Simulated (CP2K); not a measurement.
**PM6 run of C2H7FSSn (SMILES [CH3][Sn]([CH3])([F])[SH])**

What is the energy change on altering one bond length of C2H7FSSn at PM6? 

The results are computed with CP2K 2026.2.

4 further runs of the same task are left out: 4 set aside as unsound or not needed.

### Step 1. Starting point

C2H7FSSn has 12 atoms, charge 0, and is taken as a singlet. As SMILES, `[CH3][Sn]([CH3])([F])[SH]`. Geometry: a rough force-field guess. This is one conformer, not always the lowest.

Bond lengths: C1–Sn2 2.106 Å, Sn2–C3 2.112 Å, Sn2–F4 1.938 Å, Sn2–S5 2.418 Å, C1–H6 1.147 Å, C1–H7 1.066 Å, C1–H8 1.138 Å, C3–H9 1.116 Å, C3–H10 1.124 Å, C3–H11 1.133 Å, S5–H12 1.444 Å. Some angles: C1–Sn2–C3 107.8°, C1–Sn2–F4 111.6°, C1–Sn2–S5 111.1°, C3–Sn2–F4 108.1°, C3–Sn2–S5 109.6°, F4–Sn2–S5 108.7°, Sn2–C1–H6 110.1°, Sn2–C1–H7 112.5°, Sn2–C1–H8 107.6°, Sn2–C3–H9 112.5°.

### Step 2. Energy and forces at PM6

mol.inp

```
&GLOBAL
  PROJECT mol
  RUN_TYPE ENERGY_FORCE
  PRINT_LEVEL MEDIUM
&END
&FORCE_EVAL
  METHOD QUICKSTEP
  &DFT
    &QS
      METHOD PM6
      EPS_DEFAULT 1.0E-10
      &SE
        &COULOMB
          CUTOFF [angstrom] 50
          RC_RANGE [angstrom] 0
        &END
        &EXCHANGE
          CUTOFF [angstrom] 50
          RC_RANGE [angstrom] 0
        &END
      &END
    &END
    &POISSON
      PERIODIC NONE
      POISSON_SOLVER ANALYTIC
    &END
    &SCF
      SCF_GUESS ATOMIC
      EPS_SCF 1.0E-07
      MAX_SCF 80
      ADDED_MOS 4
      &DIAGONALIZATION
        ALGORITHM STANDARD
      &END
      &MIXING
        METHOD DIRECT_P_MIXING
        ALPHA 0.4
      &END
    &END
    &PRINT
      &MOMENTS
        PERIODIC F
        REFERENCE COM
        MAX_MOMENT 1
      &END
      &MO ON
        ENERGIES T
        OCCUPATION_NUMBERS T
        NDIGITS 6
        &EACH
          QS_SCF 0
        &END
        ADD_LAST NUMERIC
      &END
      &HIRSHFELD OFF
      &END
    &END
  &END
  &SUBSYS
    &CELL
      ABC 15.2 14.2 13.5
      PERIODIC NONE
    &END
    &COORD
      C     -1.761400    -0.287100     0.334500
      Sn     0.047400    -0.174500    -0.737300
      C      1.628500    -0.451900     0.634600
      F      0.165800    -1.564600    -2.082400
      S      0.284300     1.974200    -1.821600
      H     -1.829200     0.577900     1.085100
      H     -1.887400    -1.226100     0.823900
      H     -2.607900    -0.078700    -0.397600
      H      2.631000    -0.399600     0.146200
      H      1.554600    -1.437900     1.168800
      H      1.624900     0.351600     1.432700
      H      0.226600     2.661500    -0.552900
    &END
    &TOPOLOGY
      &CENTER_COORDINATES
      &END
    &END
  &END
  &PRINT
    &FORCES ON
    &END
  &END
&END
```

On the command line:

```
$ OMP_NUM_THREADS=1 cp2k.psmp -i mol.inp -o mol.out
```

Output:

```text
CP2K| version string:                                       CP2K version 2026.2
[...]
 GLOBAL| Method name                                                        CP2K
[...]
 GLOBAL| Run type                                                   ENERGY_FORCE
[...]
                             - Atoms:                                         12
[...]
                             - Spherical basis functions:                     32
[...]
 Number of electrons:                                                         32
[...]
     1 P_Mix/Diag. 0.40E+00    0.0     0.81683679       -32.3127341460 -3.23E+01
[...]
    27 DIIS/Diag.  0.77E-07    0.0     0.00000006       -38.9928145616 -4.26E-14
  *** SCF run converged in    27 steps ***
  Core-core repulsion energy [eV]:                           2049.69508637383205
  Core Hamiltonian energy [eV]:                             -1749.03534247312768
  Two-electron integral energy [eV]:                        -2723.41637717034018
  Electronic energy [eV]:                                   -3110.74353105829778
  Total energy [eV]:                                        -1061.04844468446572
  Atomic reference energy [eV]:                              1057.83777226875281
  Heat of formation [kcal/mol]:                               -74.03987068127110
[...]
 SE_DIPOLE| Moment [Debye]          0.58102085      -0.74042486      -4.08000895
 SE_DIPOLE| Derivative [a.u.]       0.00000000       0.00000000       0.00000000
 ENERGY| Total FORCE_EVAL ( QS ) energy [hartree]            -38.992814561646014
 FORCES| Atomic forces [hartree/bohr]
 FORCES|   Atom     x               y               z               |f|
 FORCES|      1 -2.03591448E-02  3.79562335E-02 -7.83498867E-03   4.37785049E-02
 FORCES|      2  6.32567352E-03  7.34627892E-03  2.11759644E-02   2.32895562E-02
 FORCES|      3  1.55697982E-02  2.56316605E-03  1.79943840E-02   2.39329541E-02
 FORCES|      4 -1.23962796E-04 -1.25279428E-02 -1.37045202E-02   1.85682146E-02
 FORCES|      5 -2.30489214E-03  1.78931426E-02  3.33789733E-02   3.79424952E-02
 FORCES|      6  2.22155854E-03 -2.41081306E-02 -1.55662977E-02   2.87827537E-02
 FORCES|      7 -2.82717406E-03 -4.54644801E-03  3.05886841E-03   6.16601805E-03
 FORCES|      8  1.33827671E-02 -8.80465176E-03  1.70149541E-02   2.33694033E-02
 FORCES|      9 -1.40768633E-02 -2.16155504E-03  5.87845914E-03   1.54073581E-02
 FORCES|     10  8.88275234E-04  1.62027481E-02 -1.07381656E-02   1.94583216E-02
 FORCES|     11 -7.20592607E-04 -1.61157519E-02 -1.60870246E-02   2.27822095E-02
 FORCES|     12  2.02455713E-03 -1.36970890E-02 -3.45706065E-02   3.72402459E-02
 FORCES| Sum    -5.44703171E-16 -5.16947596E-16 -5.41233725E-16
[...]
```

Wall time 1.1 s (1 thread of Intel Xeon 6975P-C (Granite Rapids), shared host); peak memory 0.18 GiB.

### Step 3. The distorted shape

run.inp

```
&force_eval
  method Quickstep
  &dft
    charge 0
    multiplicity 1
    &qs
      method PM6
      eps_default 1.0E-10
      &se
        &coulomb
          cutoff [angstrom] 50
          rc_range [angstrom] 0
        &end coulomb
        &exchange
          cutoff [angstrom] 50
          rc_range [angstrom] 0
        &end exchange
      &end se
    &end qs
    &poisson
      periodic NONE
      poisson_solver ANALYTIC
    &end poisson
    &scf
      scf_guess ATOMIC
      eps_scf 1.0E-07
      max_scf 80
      added_mos 4
      &diagonalization
        algorithm STANDARD
      &end diagonalization
      &mixing
        method DIRECT_P_MIXING
        alpha 0.4
      &end mixing
    &end scf
    &print
      &moments
        periodic F
        reference COM
        max_moment 1
      &end moments
      &mo ON
        energies T
        occupation_numbers T
        ndigits 6
        &each
          qs_scf 0
        &end each
        add_last NUMERIC
      &end mo
      &hirshfeld OFF
      &end hirshfeld
    &end print
  &end dft
  &subsys
    &cell
      abc [angstrom] 16.1 14.2 13.5
      periodic NONE
    &end cell
    &coord
      C     -0.914906    -0.495499     1.066595
      Sn     0.893894    -0.382899    -0.005205
      C      2.474994    -0.660299     1.366695
      F      1.012294    -1.772999    -1.350305
      S      1.130794     1.765801    -1.089505
      H     -0.982706     0.369501     1.817195
      H     -1.040906    -1.434499     1.555995
      H     -2.607900    -0.078700    -0.397600
      H      3.477494    -0.607999     0.878295
      H      2.401094    -1.646299     1.900895
      H      2.471394     0.143201     2.164795
      H      1.073094     2.453101     0.179195
    &end coord
    &topology
      &center_coordinates
      &end center_coordinates
    &end topology
  &end subsys
  &print
    &forces ON
    &end forces
  &end print
&end force_eval

&global
  project run
  run_type ENERGY_FORCE
  print_level MEDIUM
&end global
```

On the command line:

```
$ OMP_NUM_THREADS=1 cp2k.psmp -i run.inp > run.out 2>&1
```

Output:

```text
CP2K| version string:                                       CP2K version 2026.2
[...]
 GLOBAL| Method name                                                        CP2K
[...]
 GLOBAL| Run type                                                   ENERGY_FORCE
[...]
                             - Atoms:                                         12
[...]
                             - Spherical basis functions:                     32
[...]
 Number of electrons:                                                         32
[...]
     1 P_Mix/Diag. 0.40E+00    0.0     0.81686520       -32.4843554955 -3.25E+01
[...]
    26 DIIS/Diag.  0.59E-07    0.0     0.00000009       -38.7812819892 -2.13E-14
  *** SCF run converged in    26 steps ***
  Core-core repulsion energy [eV]:                           2012.96462723350737
  Core Hamiltonian energy [eV]:                             -1740.23507556982554
  Two-electron integral energy [eV]:                        -2656.04380464118913
  Electronic energy [eV]:                                   -3068.25697789041988
  Total energy [eV]:                                        -1055.29235065691250
  Atomic reference energy [eV]:                              1057.83777226875281
  Heat of formation [kcal/mol]:                                58.69882148288802
[...]
 SE_DIPOLE| Moment [Debye]          1.84085109      -0.81574373      -3.52842862
 SE_DIPOLE| Derivative [a.u.]       0.00000000       0.00000000       0.00000000
 ENERGY| Total FORCE_EVAL ( QS ) energy [hartree]            -38.781281989179362
 FORCES| Atomic forces [hartree/bohr]
 FORCES|   Atom     x               y               z               |f|
 FORCES|      1 -2.80428174E-02  3.98708009E-02 -1.70493081E-02   5.16406746E-02
 FORCES|      2 -1.37427449E-02  7.90594274E-03  2.22826559E-02   2.73474628E-02
 FORCES|      3  1.69046999E-02  2.39485141E-03  1.90125715E-02   2.55535138E-02
 FORCES|      4  6.65000398E-04 -1.33220064E-02 -1.49960483E-02   2.00698665E-02
 FORCES|      5 -1.68588434E-03  1.92220423E-02  3.24647072E-02   3.77662062E-02
 FORCES|      6 -7.64395503E-03 -2.56353122E-02 -2.84288212E-02   3.90358445E-02
 FORCES|      7 -1.25771506E-02  9.22601247E-04 -8.10382030E-03   1.49902573E-02
 FORCES|      8  5.83976729E-02 -1.55351431E-02  5.07092488E-02   7.88863536E-02
 FORCES|      9 -1.42108611E-02 -2.14678288E-03  5.84241823E-03   1.55142225E-02
 FORCES|     10  7.94588599E-04  1.62414493E-02 -1.08915148E-02   1.95714368E-02
 FORCES|     11 -8.06521713E-04 -1.60788620E-02 -1.62210520E-02   2.28539451E-02
 FORCES|     12  1.94797329E-03 -1.38395814E-02 -3.46210370E-02   3.73355704E-02
 FORCES| Sum    -8.91647867E-16  4.54497551E-16  1.38777878E-17
[...]
```

Run time: 1.1 s. Hardware: 1 thread of Intel Xeon 6975P-C (Granite Rapids), shared host; peak memory 0.19 GiB.

### Step 4. Results

Level: PM6.

| quantity | value |
| --- | --- |
| first shape: total energy | -38.99281 Eh |
| first shape: dipole moment | 4.19 D |
| first shape: HOMO energy | -9.52 eV |
| first shape: LUMO energy | -0.55 eV |
| first shape: HOMO–LUMO gap | 8.97 eV |
| first shape: heat of formation at this unrelaxed shape | -74.0 kcal/mol |
| first shape: largest force on an atom | 2.251 eV/Å |
| distorted shape: total energy | -38.78128 Eh |
| distorted shape: dipole moment | 4.06 D |
| distorted shape: HOMO energy | -8.94 eV |
| distorted shape: LUMO energy | -0.93 eV |
| distorted shape: HOMO–LUMO gap | 8.01 eV |
| distorted shape: heat of formation at this unrelaxed shape | 58.7 kcal/mol |
| distorted shape: largest force on an atom | 4.056 eV/Å |
| energy change with the C1–H8 bond stretched from 1.138 to 2.277 Å | 5.756 eV |

**Reading.** One bond (distorted shape) is far stretched, which a spin-restricted single reference describes badly. With the C1–H8 bond stretched from 1.138 to 2.277 Å the energy rises by 5.76 eV (555 kJ/mol). The first shape isn't relaxed at this level, so the change isn't measured from a minimum. A restricted reference can't describe the breaking bond well at this length. The largest force (first shape) is 2.25 eV/Å: the shape isn't a stationary point for this species at this level.
